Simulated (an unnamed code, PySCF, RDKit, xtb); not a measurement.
# MgBHSF: from the formula to a structure, part 2 of 2

Given the formula MgBHSF (odd number of electrons) and nothing else, which arrangement of the atoms is the most stable in the gas at 600 K, and what are its properties?

xtb, the unnamed code and PySCF; isolated molecules. Earlier steps stand in the parts before.

## (11) c175a at CCSD(T)/def2-SVP

input.yaml

```yaml
crystal:
  periodic: [false, false, false]
  atoms:
    - symbol: B
      position_ang: [1.333749, -1.189969, -2.333048]
    - symbol: F
      position_ang: [-2.677816, -0.329769, -2.386640]
    - symbol: Mg
      position_ang: [-0.941501, -0.537185, -2.182178]
    - symbol: S
      position_ang: [1.197056, -0.022115, -1.084710]
    - symbol: H
      position_ang: [2.162684, -1.865105, -2.867479]
basis:
  gaussian: {orbitals: def2-SVP}
magnetization: {spin_polarized: true, initial_magnetization: 1}
correlation: {method: ccsd_t, frozen_orbitals: {F: 1, H: 0, S: 5, B: 1, Mg: 1}}
scf: {omitted_lower_state_checks: [cluster_reference]}
```

Started as:

```console
$ dft run input.yaml --threads 1 --pin off --max-ram 2610MiB --events-out events.jsonl --progress --plain --runs-dir runs
```

Output, cut to the lines that bear on the results:

```text
Warning: RAYON_NUM_THREADS=1 ignored (pool sized by the plan → 1); use --threads N
Functional definition: HF
  name "HF"
[...]
631 factors; integrals over basis functions are off by at most 8.9e-4 eV
[...]
mean field -19636.60708619 eV, -721.6320002471 hartree, gradient 5.0e-6 eV, S^2 0.761380; 1 other end points of the search recorded, 0 dependent functions left out
8 core orbitals not correlated: weight in the atoms' cores, before any rotation towards them, 1.000 or more for the frozen orbitals, at most 0.000 for the correlated occupied ones
reference -19636.60708619 eV, -721.6320002471 hartree; 14, 13 occupied and 47, 48 virtual orbitals, 631 factors
second order -11.59059643 eV of doubles, -0.00000000 eV of singles
cycle   1  -11.83393204 eV  change   -2.4e-1 eV  update   1.0e-1
[...]
cycle  11  -12.24468870 eV  change    1.5e-5 eV  update   2.3e-5
perturbative correction -0.34904173 eV, -0.0128270469 hartree
Total energy: -19649.20081662 eV, -722.0948113040 hartree
Checks for a lower state left out: cluster_reference
```

It took 29 s on 1 thread of AMD EPYC (Zen 3), shared host.

## (12) Putting it together

Energies in kcal/mol from c706a; G adds the thermal terms to the CCSD(T)/def2-SVP + MP2/def2-TZVPP - MP2/def2-SVP energy.

```
label              SMILES     spin  PBE0-D3(BJ)/pcseg-1  HF/def2-SVP  MP2/def2-SVP  CCSD(T)/def2-SVP + MP2/def2-TZVPP - MP2/def2-SVP     G  share at equilibrium     T1
c706a  [BH]1[F][Mg][S]1 ‡  doublet                  0.0          0.0           0.0                                               0.0   0.0               100.0 %  0.014
c175a  [F][Mg]1[BH][S]1 ‡  doublet                 27.4         25.3          19.5                                              17.5  14.2               < 0.1 %  0.017
```

‡ marks the bonded skeleton alone, with all bonds drawn single: no Lewis structure was assigned that passes a check against the bond lengths.

Lowest found: c706a, `[BH]1[F][Mg][S]1` ‡, a doublet of point group Cs. Bond lengths: B1–F2 1.405 Å, F2–Mg3 2.265 Å, B1–S4 1.753 Å, Mg3–S4 2.464 Å, B1–H5 1.195 Å. Angles: B1–F2–Mg3 94.9°, F2–B1–S4 116.0°, F2–Mg3–S4 69.0°, B1–S4–Mg3 80.1°, F2–B1–H5 114.4°, S4–B1–H5 129.6°.

```xyz
5

B     0.0477   -1.2227   -2.5892
F    -0.8715   -0.2829   -2.0920
Mg    0.6122    0.7294   -0.7126
S     1.6747   -1.1202   -1.9461
H    -0.4069   -1.9784   -3.3963
```

‡ marks the bonded skeleton alone, with all bonds drawn single: no Lewis structure was assigned that passes a check against the bond lengths.

## (13) Density, orbitals and dipole (PBE0/def2-TZVPD)

input.yaml

```yaml
crystal:
  periodic: [false, false, false]
  atoms:
    - {symbol: B, position_ang: [0.047704, -1.222672, -2.589231]}
    - {symbol: F, position_ang: [-0.871505, -0.282934, -2.092000]}
    - {symbol: Mg, position_ang: [0.612163, 0.729402, -0.712584]}
    - {symbol: S, position_ang: [1.674745, -1.120205, -1.946128]}
    - {symbol: H, position_ang: [-0.406851, -1.978398, -3.396314]}
basis:
  gaussian: {orbitals: def2-TZVPD}
magnetization: {spin_polarized: true, initial_magnetization: 1}
hamiltonian: {xc: pbe0}
output: {forces: true, orbitals: {seedname: orbitals}}
```

Started as:

```console
$ dft run input.yaml --threads 1 --pin off --max-ram 2610MiB --events-out events.jsonl --progress --plain --runs-dir runs
```

Output, cut to the lines that bear on the results:

```text
Warning: RAYON_NUM_THREADS=1 ignored (pool sized by the plan → 1); use --threads N
Functional definition: PBE0
  name "PBE0"
[...]
1036 factors; their error is unknown
[...]
mean field -19683.58574897 eV, -723.3584342611 hartree, gradient 6.3e-5 eV, S^2 0.750903; 0 other end points of the search recorded, 0 dependent functions left out
[...]
reference -19683.58578982 eV, -723.3584357621 hartree; 22, 21 occupied and 145, 146 virtual orbitals, 1036 factors
Total energy: -19683.58578982 eV, -723.3584357621 hartree
Atom 0 at     0.047704    -1.222672    -2.589231 Å, force    -0.029948     0.248324     0.203107 eV/Å
Atom 1 at    -0.871505    -0.282934    -2.092000 Å, force     0.077645    -0.103105    -0.062132 eV/Å
Atom 2 at     0.612163     0.729402    -0.712584 Å, force     0.048566    -0.372838    -0.305172 eV/Å
Atom 3 at     1.674745    -1.120205    -1.946128 Å, force    -0.143038     0.161850     0.091176 eV/Å
Atom 4 at    -0.406851    -1.978398    -3.396314 Å, force     0.046775     0.065770     0.073021 eV/Å
Dipole moment:    -0.190427     0.340124     0.228547 e Å
```

Run time: 27 s. Hardware: 1 thread of AMD EPYC (Zen 3), shared host; peak memory 0.42 GiB.

## (14) Frequencies after a tight-binding relaxation (GFN2-xTB)

start.xyz

```xyz
5
c706a
B      0.047704    -1.222672    -2.589231
F     -0.871505    -0.282934    -2.092000
Mg     0.612163     0.729402    -0.712584
S      1.674745    -1.120205    -1.946128
H     -0.406851    -1.978398    -3.396314
```

Started as:

```console
$ xtb start.xyz --gfn 2 --ohess tight --uhf 1
```

Output, cut to the lines that bear on the results:

```text
* xtb version 6.7.1
[...]
          :  # basis functions                  29          :
[...]
          :  # electrons                        19          :
[...]
          :  Hamiltonian                  GFN2-xTB          :
[...]
          :  net charge                          0          :
          :  unpaired electrons                  1          :
[...]
   *** convergence criteria satisfied after 19 iterations ***
[...]
   *** GEOMETRY OPTIMIZATION CONVERGED AFTER 9 ITERATIONS ***
[...]
   *** convergence criteria satisfied after 3 iterations ***
[...]
         ::                     SUMMARY                     ::
         :::::::::::::::::::::::::::::::::::::::::::::::::::::
         :: total energy             -10.348786409165 Eh    ::
         :: gradient norm              0.000046461466 Eh/a0 ::
         :: HOMO-LUMO gap              2.086646056669 eV    ::
         ::.................................................::
         :: SCC energy               -10.386865151938 Eh    ::
         :: -> isotropic ES            0.060098249292 Eh    ::
         :: -> anisotropic ES         -0.000227111163 Eh    ::
         :: -> anisotropic XC         -0.001113863314 Eh    ::
         :: -> dispersion             -0.002605801163 Eh    ::
         :: repulsion energy           0.038078742773 Eh    ::
         :: add. restraining           0.000000000000 Eh    ::
         :: total charge               0.000000000000 e     ::
         :::::::::::::::::::::::::::::::::::::::::::::::::::::
[...]
        10        1.0000           -0.3073709              -8.3640 (HOMO)
        11                         -0.2306881              -6.2773 (LUMO)
[...]
     #   Z          covCN         q      C6AA      α(0)
     1   5 B        2.925     0.387    15.778     6.628
     2   9 F        1.320    -0.267    11.941     4.083
     3  12 Mg       1.727     0.376   108.635    24.410
     4  16 S        1.693    -0.410   159.137    21.235
     5   1 H        0.939    -0.086     5.095     3.529
[...]
          | TOTAL ENERGY              -10.348786409164 Eh   |
          | TOTAL ENTHALPY            -10.326739426466 Eh   |
          | TOTAL FREE ENERGY         -10.362000954850 Eh   |
          | GRADIENT NORM               0.000046453594 Eh/α |
[...]
```

## (15) Electronic excitations (TD-B3LYP/def2-SVPD)

calc.py

```python
from pyscf import gto, dft, tdscf

mol = gto.M(
    atom=[
    ('B', (0.047704, -1.222672, -2.589231)),
    ('F', (-0.871505, -0.282934, -2.092000)),
    ('Mg', (0.612163, 0.729402, -0.712584)),
    ('S', (1.674745, -1.120205, -1.946128)),
    ('H', (-0.406851, -1.978398, -3.396314)),
],
    basis='def2-svpd',
    verbose=3,
    spin=1,
    max_memory=1860,
)

mf = dft.UKS(mol, xc='b3lyp')
mf = mf.density_fit(auxbasis='def2-universal-jkfit')
mf.grids.level = 2
mf.max_cycle = 100
mf.kernel()
if not mf.converged:
    mf = mf.newton().run(mf.mo_coeff, mf.mo_occ)

e_final = mf.e_tot
print('E = %.10f Eh' % e_final)

td = mf.TDA()
td.nstates = 5
td.kernel()
td.analyze()
roots = td.e * 27.211386
osc = td.oscillator_strength()
print('state   eV      nm      f')
for i, (w, f) in enumerate(zip(roots, osc), 1):
    print('%3d %9.4f %8.1f %9.5f' % (i, w, 1239.842 / w, f))
```

Started as:

```console
$ OMP_NUM_THREADS=1 python calc.py
```

Output:

```text
WARN: HOMO -0.147761862475113 >= LUMO -0.147761862475114

converged SCF energy = -723.428488649458  <S^2> = 0.75084993  2S+1 = 2.0008497
E = -723.4284886495 Eh
Excitation energies (eV)
[2.95787505 3.39798721 3.54202526 3.59659786 3.93344757]

** Excitation energies and oscillator strengths **
state   eV      nm      f
  1    2.9579    419.2   0.11970
  2    3.3980    364.9   0.14013
  3    3.5420    350.0   0.02634
  4    3.5966    344.7   0.01024
  5    3.9334    315.2   0.01960
```

The roots found:

```
excited state  energy (eV)  strength
            1        2.958    0.1197
            2        3.398    0.1401
            3        3.542    0.0263
            4        3.597    0.0102
            5        3.933    0.0196
```

## (16) The cation at the same geometry (PBE0/def2-TZVPD)

input.yaml

```yaml
basis:
  gaussian: {orbitals: def2-TZVPD}
crystal:
  periodic: [false, false, false]
  atoms:
    - {symbol: B, position_ang: [0.047704, -1.222672, -2.589231]}
    - {symbol: F, position_ang: [-0.871505, -0.282934, -2.092000]}
    - {symbol: Mg, position_ang: [0.612163, 0.729402, -0.712584]}
    - {symbol: S, position_ang: [1.674745, -1.120205, -1.946128]}
    - {symbol: H, position_ang: [-0.406851, -1.978398, -3.396314]}
total_charge: 1
hamiltonian: {xc: {name: PBE0}}
```

Started as:

```console
$ dft run input.yaml --threads 1 --pin off --max-ram 2610MiB --events-out events.jsonl --progress --plain --runs-dir runs
```

Output:

```text
Warning: RAYON_NUM_THREADS=1 ignored (pool sized by the plan → 1); use --threads N
Functional definition: PBE0
  name "PBE0"
  parameter a = 0.25
  parameter kappa = 0.804
  parameter beta = 0.06672455060314922
  exchange = (1 - a)*pbe_x(kappa = kappa, mu = beta*pi^2/3) + a*exact_x
  correlation = pbe_c(beta = beta)
1036 factors; their error is unknown
mean field evaluation 1: about -19665.6186 eV, gradient 7.5e1 eV
mean field evaluation 2: about -19594.5631 eV, gradient 1.8e2 eV
mean field evaluation 4: about -19675.6133 eV, gradient 1.5e1 eV
mean field evaluation 8: about -19676.1984 eV, gradient 1.3e-1 eV
mean field evaluation 16: about -19676.2725 eV, gradient 1.9e-4 eV
mean field -19676.27250722 eV, -723.0896775839 hartree, gradient 3.2e-5 eV, S^2 0.000000; 0 other end points of the search recorded, 0 dependent functions left out
reference -19676.27256410 eV, -723.0896796740 hartree; 21, 21 occupied and 146, 146 virtual orbitals, 1036 factors
Total energy: -19676.27256410 eV, -723.0896796740 hartree
```

Wall time 12 s (1 thread of AMD EPYC (Zen 3), shared host); peak memory 0.41 GiB.

Difference from the parent: 7.31 eV. Only this spin of the product was run; a higher spin can lie lower.

## (17) The anion at the same geometry (PBE0/def2-TZVPD)

input.yaml

```yaml
crystal:
  periodic: [false, false, false]
  atoms:
    - symbol: B
      position_ang: [0.047704, -1.222672, -2.589231]
    - symbol: F
      position_ang: [-0.871505, -0.282934, -2.092000]
    - symbol: Mg
      position_ang: [0.612163, 0.729402, -0.712584]
    - symbol: S
      position_ang: [1.674745, -1.120205, -1.946128]
    - symbol: H
      position_ang: [-0.406851, -1.978398, -3.396314]
basis:
  gaussian: {orbitals: def2-TZVPD}
total_charge: -1
hamiltonian: {xc: {name: PBE0}}
scf: {lower_state_search: "off"}
```

Started as:

```console
$ dft run input.yaml --threads 1 --pin off --max-ram 2610MiB --events-out events.jsonl --progress --plain --runs-dir runs
```

Output, cut to the lines that bear on the results:

```text
Warning: RAYON_NUM_THREADS=1 ignored (pool sized by the plan → 1); use --threads N
Functional definition: PBE0
  name "PBE0"
[...]
1036 factors; their error is unknown
[...]
mean field -19684.70922968 eV, -723.3997214155 hartree, gradient 6.3e-6 eV, S^2 0.000000; 0 other end points of the search recorded, 0 dependent functions left out
reference -19684.70926570 eV, -723.3997227392 hartree; 22, 22 occupied and 145, 145 virtual orbitals, 1036 factors
Total energy: -19684.70926570 eV, -723.3997227392 hartree
Checks for a lower state left out: stability, starts, cluster_reference, orbital_swaps, neighbouring_geometries, increment
```

It took 7.5 s on 1 thread of AMD EPYC (Zen 3), shared host; peak memory 0.41 GiB.

Parent less the species with the added electron: 1.12 eV.

## (18) The quartet at the same geometry (PBE0/def2-TZVPD)

input.yaml, as its differences from that of step 17:

```diff
@@ -15,4 +15,3 @@
   gaussian: {orbitals: def2-TZVPD}
-total_charge: -1
-hamiltonian: {xc: {name: PBE0}}
-scf: {lower_state_search: "off"}
+magnetization: {spin_polarized: true, initial_magnetization: 3}
+hamiltonian: {xc: pbe0}
```

Started as:

```console
$ dft run input.yaml --threads 1 --pin off --max-ram 2610MiB --events-out events.jsonl --progress --plain --runs-dir runs
```

Output:

```text
Warning: RAYON_NUM_THREADS=1 ignored (pool sized by the plan → 1); use --threads N
Functional definition: PBE0
  name "PBE0"
  parameter a = 0.25
  parameter kappa = 0.804
  parameter beta = 0.06672455060314922
  exchange = (1 - a)*pbe_x(kappa = kappa, mu = beta*pi^2/3) + a*exact_x
  correlation = pbe_c(beta = beta)
1036 factors; their error is unknown
mean field evaluation 1: about -19675.4821 eV, gradient 2.5e1 eV
mean field evaluation 2: about -19667.6800 eV, gradient 4.5e1 eV
mean field evaluation 4: about -19678.8479 eV, gradient 1.6e0 eV
mean field evaluation 8: about -19678.8643 eV, gradient 1.3e-1 eV
mean field evaluation 16: about -19678.9410 eV, gradient 9.7e-4 eV
mean field evaluation 32: about -19678.9275 eV, gradient 1.3e0 eV
mean field -19678.94099056 eV, -723.1877425376 hartree, gradient 2.4e-5 eV, S^2 3.760207; 7 other end points of the search recorded, 0 dependent functions left out
reference -19678.94103129 eV, -723.1877440348 hartree; 23, 20 occupied and 144, 147 virtual orbitals, 1036 factors
Total energy: -19678.94103129 eV, -723.1877440348 hartree
```

Wall time 47 s (1 thread of AMD EPYC (Zen 3), shared host); peak memory 0.44 GiB.

It lies 4.64 eV above the doublet.

## (19) Stability of the SCF solution (PBE0/def2-SVP)

input.xyz

```xyz
5

B      0.047704    -1.222672    -2.589231
F     -0.871505    -0.282934    -2.092000
Mg     0.612163     0.729402    -0.712584
S      1.674745    -1.120205    -1.946128
H     -0.406851    -1.978398    -3.396314
```

run.py

```python
from pyscf import gto, dft

mol = gto.M(
    atom='input.xyz',
    basis='def2-svp',
    max_memory=1860,
    verbose=3,
    spin=1,
)

mf = dft.UKS(mol, xc='pbe0')
mf = mf.density_fit(auxbasis='def2-universal-jkfit')
mf.grids.level = 3
mf.max_cycle = 100
mf.kernel()
if not mf.converged:
    mf = mf.newton().run(mf.mo_coeff, mf.mo_occ)

e_tot = mf.e_tot
print('Final energy', e_tot)
mo_i, mo_e, stable_i, stable_e = mf.stability(internal=True, external=True, return_status=True)
print('stable: internal', stable_i, 'external', stable_e)
```

Started as:

```console
$ OMP_NUM_THREADS=1 python run.py
```

Output:

```text
WARN: HOMO -0.148576668715911 >= LUMO -0.148576668715911

converged SCF energy = -723.003394510926  <S^2> = 0.75078315  2S+1 = 2.000783
Final energy -723.0033945109262
<class 'pyscf.df.df_jk.DFUKS'> wavefunction is stable in the internal stability analysis
<class 'pyscf.df.df_jk.DFUKS'> wavefunction is stable in the real -> complex stability analysis
<class 'pyscf.df.df_jk.DFUKS'> wavefunction has an UHF/UKS -> GHF/GKS instability
stable: internal True external False
```

The stability test raises a flag; for an open shell a flag towards a general spinor solution can be the free rotation of the spin.

## (20) Summary of results

This closing draws on all 2 parts.

```
                                                      quantity                                                                    value
                                        lowest structure found                                          [BH]1[F][Mg][S]1 ‡, doublet, Cs
                                                 next finalist                   [F][Mg]1[BH][S]1 ‡, doublet, 14.2 kcal/mol higher in G
                     share at equilibrium, among the finalists                                                                  100.0 %
                                                        funnel  35 starts, 18 minima at GFN2-xTB, 4 screening runs, 3 relaxed, 2 ranked
harmonic wavenumbers, lowest and highest (PBE0-D3(BJ)/pcseg-1)                                                        150 and 2724 cm⁻¹
                           rotational constants, same geometry                                             0.2113, 0.1683, 0.09367 cm⁻¹
                               dipole moment (PBE0/def2-TZVPD)                                                                   2.17 D
          HOMO energy (highest over α and β) (PBE0/def2-TZVPD)                                                                 -5.38 eV
           LUMO energy (lowest over α and β) (PBE0/def2-TZVPD)                                                                 -2.54 eV
                        lowest excitation (TD-B3LYP/def2-SVPD)                                                      2.96 eV (f = 0.120)
                  strongest of the states computed, same level                                                      3.40 eV (f = 0.140)
            vertical ionisation energy (to the singlet cation)                                                                  7.31 eV
                                    vertical electron affinity                                                                  1.12 eV
                                 vertical quartet less doublet                                                                 +4.64 eV
```

**Reading.** The search ends on `[BH]1[F][Mg][S]1` ‡. The margin of 14.2 kcal/mol over the next finalist is beyond the usual error of the last level; it says nothing of structures that weren't ranked. PBE0-D3(BJ)/pcseg-1, HF/def2-SVP and MP2/def2-SVP already put its bonding pattern lowest among the structures in one piece. The stability test raises a flag; for an open shell a flag towards a general spinor solution can be the free rotation of the spin. The search is not exhaustive (a finite list of starts, one conformer a finalist), so a lower isomer can't be ruled out.

‡ marks the bonded skeleton alone, with all bonds drawn single: no Lewis structure was assigned that passes a check against the bond lengths.
